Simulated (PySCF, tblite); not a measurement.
# C₂H₄O₃S₂: protonation

What do calculations give for the protonation of C₂H₄O₃S₂ (`CC(=S)S(=O)(=O)O`)?

Computed with tblite 0.8.0 and PySCF 2.14.0 and routines of our own; the level stands in each step. Atoms count from 0.

### Step 1. The system as given

11 atoms, charge 0, multiplicity 1; geometry from: start built from the parent or by distance geometry.

### Step 2. Geometry optimisation with GFN2-xTB

What the job is given:

```
{"job": {"kind": "relax", "xc": "GFN2-xTB", "basis": "xTB"}, "charge": 0, "multiplicity": 1}
C     -1.609700     0.358000    -0.536100
C     -0.436300    -0.308100     0.078200
S     -0.603700    -1.953400     0.567700
S      1.205700     0.422700     0.382100
O      1.261800     1.616300    -0.369600
O      1.436900     0.362600     1.818100
O      2.150800    -0.702800    -0.300100
H     -2.512700     0.226300     0.081400
H     -1.425200     1.430500    -0.612100
H     -1.801900    -0.039800    -1.529700
H      2.345300    -1.407200     0.368200
```

Launch:

```
$ OMP_NUM_THREADS=1 python redox_run.py task.json out
```

This one command runs all jobs of the session in turn.

The program printed:

```text
step      E/eV     max force
  0    -679.29159    3.775
  1    -679.57326    1.829
  2    -679.60531    1.239
  3    -679.63578    0.411
  4    -679.64750    0.269
  5    -679.65593    0.306
  6    -679.66165    0.245
  7    -679.67045    0.270
  8    -679.67811    0.262
  9    -679.68482    0.285
 10    -679.68992    0.226
 11    -679.69401    0.161
 12    -679.69700    0.140
 13    -679.69951    0.144
 14    -679.70223    0.168
 15    -679.70545    0.148
 16    -679.70839    0.135
 17    -679.71040    0.102
 18    -679.71169    0.097
 19    -679.71266    0.076
 20    -679.71350    0.065
 21    -679.71399    0.047
 22    -679.71422    0.049
 23    -679.71441    0.041
 24    -679.71467    0.054
 25    -679.71497    0.063
 26    -679.71523    0.048
 27    -679.71540    0.044
 28    -679.71556    0.041
 29    -679.71577    0.042
 30    -679.71605    0.045
 31    -679.71636    0.045
 32    -679.71663    0.048
 33    -679.71691    0.056
 34    -679.71728    0.065
 35    -679.71772    0.064
 36    -679.71802    0.039
 37    -679.71814    0.033
 38    -679.71817    0.059
 39    -679.71824    0.027
 40    -679.71833    0.036
 41    -679.71850    0.064
 42    -679.71868    0.070
 43    -679.71882    0.041
 44    -679.71890    0.027
 45    -679.71897    0.034
 46    -679.71904    0.036
 47    -679.71910    0.038
 48    -679.71916    0.028
 49    -679.71922    0.021
 50    -679.71930    0.039
 51    -679.71940    0.054
 52    -679.71952    0.054
 53    -679.71965    0.039
 54    -679.71983    0.035
 55    -679.72011    0.040
 56    -679.72045    0.045
 57    -679.72072    0.043
 58    -679.72096    0.051
 59    -679.72139    0.057
 60    -679.72150    0.280
 61    -679.72328    0.092
 62    -679.72519    0.100
 63    -679.72212    0.428
 64    -679.72640    0.263
 65    -679.72791    0.150
 66    -679.72986    0.094
 67    -679.73123    0.248
 68    -679.73310    0.130
 69    -679.73835    0.092
 70    -679.73954    0.372
 71    -679.74232    0.079
 72    -679.74354    0.098
 73    -679.74403    0.174
 74    -679.74499    0.081
 75    -679.74560    0.067
 76    -679.74685    0.058
 77    -679.74742    0.088
 78    -679.74804    0.081
 79    -679.74876    0.062
 80    -679.74938    0.074
 81    -679.74988    0.061
 82    -679.75040    0.082
 83    -679.75076    0.070
 84    -679.75114    0.063
 85    -679.75135    0.041
 86    -679.75148    0.039
 87    -679.75159    0.036
 88    -679.75176    0.031
 89    -679.75190    0.024
 90    -679.75202    0.018
 91    -679.75208    0.019
 92    -679.75211    0.013
 93    -679.75212    0.008
```

Step by step: (not every step is listed)

```csv
step,energy from step 0 (eV),largest force (eV/Å)
0,0.0000,3.7749
1,-0.2817,1.8292
2,-0.3137,1.2390
3,-0.3442,0.4108
4,-0.3559,0.2690
5,-0.3643,0.3058
6,-0.3701,0.2447
7,-0.3789,0.2698
8,-0.3865,0.2624
16,-0.4168,0.1354
24,-0.4231,0.0541
32,-0.4250,0.0477
40,-0.4267,0.0355
48,-0.4276,0.0283
56,-0.4289,0.0451
64,-0.4348,0.2632
72,-0.4520,0.0977
80,-0.4578,0.0739
88,-0.4602,0.0307
89,-0.4603,0.0236
90,-0.4604,0.0179
91,-0.4605,0.0194
92,-0.4605,0.0126
93,-0.4605,0.0081
```

Close pairs (by a distance rule), those that changed most:

```csv
bond,before (Å),after (Å),change (Å)
C1–S2,1.725,1.596,-0.129
O6–H10,0.990,0.959,-0.031
S3–O5,1.456,1.427,-0.028
C0–C1,1.483,1.466,-0.017
S3–O4,1.412,1.426,+0.014
C0–H7,1.102,1.088,-0.014
C0–H9,1.087,1.093,+0.005
S3–O6,1.620,1.623,+0.003
```

The final coordinates are the input of the step that follows.

### Step 3. Harmonic vibrations with GFN2-xTB

What the job is given:

```
{"job": {"kind": "ir", "xc": "GFN2-xTB", "basis": "xTB"}, "charge": 0, "multiplicity": 1}
C     -1.404037     0.241323    -0.633878
C     -0.648438    -0.343059     0.477713
S     -1.072295    -1.449700     1.546818
S      1.045608     0.328039     0.541087
O      1.003690     1.708821     0.186704
O      1.748426    -0.082320     1.713729
O      1.669038    -0.504017    -0.705255
H     -2.461721    -0.008342    -0.584254
H     -1.251551     1.321201    -0.628132
H     -0.986300    -0.126010    -1.574224
H      2.368428    -1.080594    -0.392235
```

The program printed:

```text
mode    cm-1     km/mol
  1      32.2      5.11
  2     110.5      2.56
  3     141.2      1.83
  4     158.8      5.20
  5     210.8    107.39
  6     263.7      1.89
  7     302.8      0.60
  8     380.3     37.22
  9     406.4     12.10
 10     441.8    128.00
 11     460.8     82.04
 12     596.1    114.04
 13     713.2    390.99
 14     872.6    141.80
 15     876.8     14.80
 16     959.2      4.49
 17    1078.0    142.23
 18    1142.1    244.86
 19    1285.9    309.94
 20    1317.4    233.50
 21    1359.1     63.26
 22    1404.8     14.93
 23    1434.4      9.60
 24    2971.2      1.34
 25    3006.5      5.05
 26    3036.0      5.35
 27    3598.5     70.46
ZPE 170.833  H(298)-E 196.462  G(298)-E 82.299 kJ/mol  S 382.91 J/(mol K)
```

Which atoms move in the most intense modes:

```csv
cm⁻¹,km/mol,atoms
442,128.0,"C1 30 %, O5 15 %, O4 13 %, S3 12 %"
596,114.0,"S3 38 %, O4 11 %, O5 11 %, C1 10 %"
713,391.0,"O6 52 %, S3 39 %"
873,141.8,"H10 54 %, O6 12 %"
1078,142.2,"H7 31 %, C1 22 %, C0 18 %"
1142,244.9,"O5 30 %, O4 30 %, S3 22 %"
1286,309.9,"S3 42 %, O4 26 %, O5 24 %"
1317,233.5,C1 63 %
```

### Step 4. Single point (C₂H₄O₃S₂): M06-2X/def2-TZVP

Geometry: GFN2-xTB.

The job, as its differences from that of step 3:

```diff
@@ -1,2 +1,2 @@
-{"job": {"kind": "ir", "xc": "GFN2-xTB", "basis": "xTB"}, "charge": 0, "multiplicity": 1}
+{"job": {"kind": "sp", "xc": "M06-2X", "basis": "def2-TZVP", "grid": 3}, "charge": 0, "multiplicity": 1}
 C     -1.404037     0.241323    -0.633878
```

The program printed:

```text
coarse grid: 48424 points
cycle   1  E = -1100.3551277418  dE =  2.035e+00  |g| = 1.186e+00  |ddm| = 3.074e+00
cycle   2  E = -1099.9186975295  dE =  4.364e-01  |g| = 1.982e+00  |ddm| = 1.927e+00
cycle   3  E = -1100.6213596152  dE = -7.027e-01  |g| = 1.886e-01  |ddm| = 1.240e+00
cycle   4  E = -1100.6269750873  dE = -5.615e-03  |g| = 1.027e-01  |ddm| = 1.807e-01
cycle   5  E = -1100.6293205592  dE = -2.345e-03  |g| = 1.551e-02  |ddm| = 8.045e-02
cycle   6  E = -1100.6293751694  dE = -5.461e-05  |g| = 8.908e-03  |ddm| = 1.832e-02
cycle   7  E = -1100.6293908006  dE = -1.563e-05  |g| = 2.767e-03  |ddm| = 7.894e-03
cycle   8  E = -1100.6293930056  dE = -2.205e-06  |g| = 8.083e-04  |ddm| = 3.946e-03
final grid: 147480 points
cycle   9  E = -1100.6295706531  dE = -9.436e-06  |g| = 2.308e-03  |ddm| = 1.645e-02
cycle  10  E = -1100.6295697719  dE =  8.813e-07  |g| = 3.178e-03  |ddm| = 3.500e-03
cycle  11  E = -1100.6295716950  dE = -1.923e-06  |g| = 4.415e-04  |ddm| = 2.158e-03
cycle  12  E = -1100.6295717432  dE = -4.818e-08  |g| = 1.812e-04  |ddm| = 4.574e-04
cycle  13  E = -1100.6295717536  dE = -1.044e-08  |g| = 6.976e-05  |ddm| = 2.135e-04
cycle  14  E = -1100.6295717558  dE = -2.204e-09  |g| = 2.988e-05  |ddm| = 1.058e-04
converged SCF energy = -1100.6295717558
```

It took 56 s on 1 thread of Intel Xeon at 2.70GHz, shared host; peak memory 0.75 GiB.

### Step 5. Geometry optimisation with GFN2-xTB

This step treats C2H5O3S2+, `CC(=S)[S@@](=O)(O)=[OH+]`.

What the job is given:

```
{"job": {"kind": "relax", "xc": "GFN2-xTB", "basis": "xTB"}, "charge": 1, "multiplicity": 1}
C     -1.387800     0.235200    -0.639200
C     -0.659200    -0.334400     0.454700
S     -1.054800    -1.457300     1.550000
S      1.043100     0.342700     0.520500
O      1.000500     1.705000     0.198000
O      1.737400    -0.084000     1.705000
O      1.669500    -0.498200    -0.716300
H     -2.450300     0.000700    -0.579200
H     -1.242500     1.314400    -0.629400
H     -0.995700    -0.128700    -1.568900
H      2.361500    -1.084600    -0.399100
H      1.322800     2.630400     0.081400
```

The program printed:

```text
step      E/eV     max force
  0    -680.51996    7.735
  1    -680.75189    5.130
  2    -681.02729    1.387
  3    -681.06375    0.732
  4    -681.09574    0.692
  5    -681.17606    0.654
  6    -681.19713    0.585
  7    -681.22494    0.518
  8    -681.25271    0.642
  9    -681.28264    0.586
 10    -681.30441    0.454
 11    -681.31587    0.280
 12    -681.32317    0.344
 13    -681.32936    0.364
 14    -681.33489    0.252
 15    -681.33821    0.233
 16    -681.34181    0.216
 17    -681.34469    0.233
 18    -681.34720    0.145
 19    -681.34914    0.128
 20    -681.35098    0.144
 21    -681.35281    0.199
 22    -681.35446    0.150
 23    -681.35601    0.131
 24    -681.35791    0.139
 25    -681.36066    0.220
 26    -681.36403    0.255
 27    -681.36679    0.155
 28    -681.36795    0.075
 29    -681.36839    0.077
 30    -681.36885    0.106
 31    -681.36969    0.104
 32    -681.37069    0.077
 33    -681.37152    0.074
 34    -681.37218    0.069
 35    -681.37282    0.078
 36    -681.37351    0.077
 37    -681.37420    0.063
 38    -681.37471    0.074
 39    -681.37503    0.050
 40    -681.37527    0.053
 41    -681.37551    0.044
 42    -681.37581    0.053
 43    -681.37615    0.070
 44    -681.37661    0.080
 45    -681.37713    0.090
 46    -681.37759    0.064
 47    -681.37784    0.038
 48    -681.37797    0.031
 49    -681.37807    0.036
 50    -681.37819    0.041
 51    -681.37836    0.044
 52    -681.37863    0.051
 53    -681.37888    0.063
 54    -681.37926    0.062
 55    -681.37970    0.066
 56    -681.38003    0.047
 57    -681.38016    0.031
 58    -681.38022    0.032
 59    -681.38030    0.026
 60    -681.38040    0.020
 61    -681.38054    0.021
 62    -681.38069    0.033
 63    -681.38085    0.045
 64    -681.38099    0.042
 65    -681.38112    0.032
 66    -681.38124    0.043
 67    -681.38136    0.055
 68    -681.38150    0.053
 69    -681.38165    0.042
 70    -681.38179    0.046
 71    -681.38203    0.048
 72    -681.38237    0.066
 73    -681.38268    0.050
 74    -681.38288    0.045
 75    -681.38303    0.037
 76    -681.38315    0.030
 77    -681.38328    0.034
 78    -681.38340    0.028
 79    -681.38351    0.040
 80    -681.38363    0.031
 81    -681.38379    0.040
 82    -681.38400    0.046
 83    -681.38418    0.042
 84    -681.38431    0.025
 85    -681.38435    0.018
 86    -681.38437    0.014
 87    -681.38439    0.013
 88    -681.38444    0.021
 89    -681.38450    0.028
 90    -681.38459    0.033
 91    -681.38469    0.037
 92    -681.38478    0.027
 93    -681.38483    0.020
 94    -681.38487    0.027
 95    -681.38492    0.031
 96    -681.38503    0.032
 97    -681.38518    0.040
 98    -681.38538    0.045
 99    -681.38558    0.041
100    -681.38576    0.038
101    -681.38589    0.023
102    -681.38594    0.023
103    -681.38597    0.011
104    -681.38598    0.040
105    -681.38600    0.010
```

Along the way: (not every step is listed)

```csv
step,energy from step 0 (eV),largest force (eV/Å)
0,0.0000,7.7349
1,-0.2319,5.1298
2,-0.5073,1.3874
3,-0.5438,0.7324
4,-0.5758,0.6924
5,-0.6561,0.6541
6,-0.6772,0.5846
7,-0.7050,0.5184
8,-0.7328,0.6424
17,-0.8247,0.2330
26,-0.8441,0.2555
35,-0.8529,0.0778
44,-0.8567,0.0803
53,-0.8589,0.0631
62,-0.8607,0.0326
71,-0.8621,0.0482
80,-0.8637,0.0307
89,-0.8645,0.0281
98,-0.8654,0.0448
100,-0.8658,0.0383
101,-0.8659,0.0229
102,-0.8660,0.0230
103,-0.8660,0.0113
104,-0.8660,0.0398
105,-0.8660,0.0097
```

Close pairs (by a distance rule), those that changed most:

```csv
bond,before (Å),after (Å),change (Å)
C1–S3,1.833,2.049,+0.216
S3–O4,1.401,1.592,+0.192
C1–S2,1.618,1.551,-0.066
S3–O6,1.621,1.594,-0.028
O4–H11,0.987,0.965,-0.022
C0–H9,1.073,1.093,+0.020
S3–O5,1.438,1.420,-0.018
C0–C1,1.432,1.440,+0.007
```

The next job starts from the end point, and lists it.

### Step 6. Harmonic vibrations with GFN2-xTB

What the job is given:

```
{"job": {"kind": "ir", "xc": "GFN2-xTB", "basis": "xTB"}, "charge": 1, "multiplicity": 1}
C     -1.447833     0.118620    -0.679173
C     -0.928535    -0.340549     0.582851
S     -1.316181    -1.066504     1.897905
S      1.036528     0.233377     0.502173
O      1.009355     1.792669     0.180511
O      1.886535    -0.043942     1.604728
O      1.625484    -0.397526    -0.837630
H     -2.491857    -0.179597    -0.791557
H     -1.377696     1.207583    -0.748601
H     -0.861791    -0.284129    -1.508743
H      2.523865    -0.747097    -0.809576
H      1.686639     2.348179     0.584647
```

The program printed:

```text
mode    cm-1     km/mol
  1      27.0      1.12
  2      76.0      5.21
  3      82.0      2.82
  4     123.4      0.93
  5     147.7    175.30
  6     184.2     34.21
  7     257.8      4.31
  8     287.0     65.11
  9     320.3     43.07
 10     350.8    211.75
 11     365.9     64.02
 12     380.5     70.63
 13     447.2     22.40
 14     748.6    544.42
 15     757.6    427.44
 16     799.3     17.81
 17     826.6     98.27
 18     833.8     69.03
 19     959.1     18.18
 20    1013.5    138.98
 21    1249.5    327.71
 22    1348.0    109.08
 23    1361.7     40.23
 24    1376.0     59.39
 25    1478.5    250.10
 26    2965.7     16.26
 27    2991.6     28.10
 28    3008.0     25.90
 29    3485.2    107.97
 30    3494.6    232.66
ZPE 189.889  H(298)-E 219.483  G(298)-E 97.127 kJ/mol  S 410.38 J/(mol K)
```

The strongest bands and the atoms that carry them (share of the mass-weighted mode):

```csv
cm⁻¹,km/mol,atoms
148,175.3,"C1 28 %, S2 20 %, O4 18 %, O6 17 %"
351,211.8,"H10 24 %, H11 18 %, O6 15 %, O4 12 %"
749,544.4,"O4 31 %, O6 26 %, S3 25 %"
758,427.4,"O6 32 %, S3 28 %, O4 26 %"
1014,139.0,"H7 44 %, C0 22 %, H9 13 %, C1 10 %"
1250,327.7,"O5 63 %, S3 36 %"
1478,250.1,"C1 71 %, C0 14 %"
3495,232.7,"H10 73 %, H11 21 %"
```

### Step 7. Single point (C2H5O3S2+, CC(=S)[S@@](=O)(O)=[OH+]): M06-2X/def2-TZVP

Geometry: GFN2-xTB.

The job, as its differences from that of step 6:

```diff
@@ -1,2 +1,2 @@
-{"job": {"kind": "ir", "xc": "GFN2-xTB", "basis": "xTB"}, "charge": 1, "multiplicity": 1}
+{"job": {"kind": "sp", "xc": "M06-2X", "basis": "def2-TZVP", "grid": 3}, "charge": 1, "multiplicity": 1}
 C     -1.447833     0.118620    -0.679173
```

The program printed:

```text
coarse grid: 50896 points
cycle   1  E = -1100.6481107912  dE =  2.158e+00  |g| = 1.141e+00  |ddm| = 3.055e+00
cycle   2  E = -1100.0863239569  dE =  5.618e-01  |g| = 2.068e+00  |ddm| = 1.892e+00
cycle   3  E = -1100.9047933543  dE = -8.185e-01  |g| = 2.780e-01  |ddm| = 1.259e+00
cycle   4  E = -1100.9182737650  dE = -1.348e-02  |g| = 1.168e-01  |ddm| = 2.484e-01
cycle   5  E = -1100.9212820336  dE = -3.008e-03  |g| = 1.397e-02  |ddm| = 8.833e-02
cycle   6  E = -1100.9213421769  dE = -6.014e-05  |g| = 4.440e-03  |ddm| = 1.772e-02
cycle   7  E = -1100.9213518350  dE = -9.658e-06  |g| = 2.382e-03  |ddm| = 7.184e-03
final grid: 157288 points
cycle   8  E = -1100.9212541697  dE = -1.047e-05  |g| = 3.081e-03  |ddm| = 1.503e-02
cycle   9  E = -1100.9212534751  dE =  6.946e-07  |g| = 3.784e-03  |ddm| = 4.535e-03
cycle  10  E = -1100.9212563314  dE = -2.856e-06  |g| = 5.915e-04  |ddm| = 2.498e-03
cycle  11  E = -1100.9212564198  dE = -8.842e-08  |g| = 2.032e-04  |ddm| = 7.373e-04
cycle  12  E = -1100.9212564427  dE = -2.286e-08  |g| = 9.435e-05  |ddm| = 3.601e-04
cycle  13  E = -1100.9212564469  dE = -4.185e-09  |g| = 4.991e-05  |ddm| = 2.107e-04
converged SCF energy = -1100.9212564469
```

It took 56 s on 1 thread of Intel Xeon at 2.70GHz, shared host; peak memory 0.77 GiB.

(Part 1 of 3 ends here.)
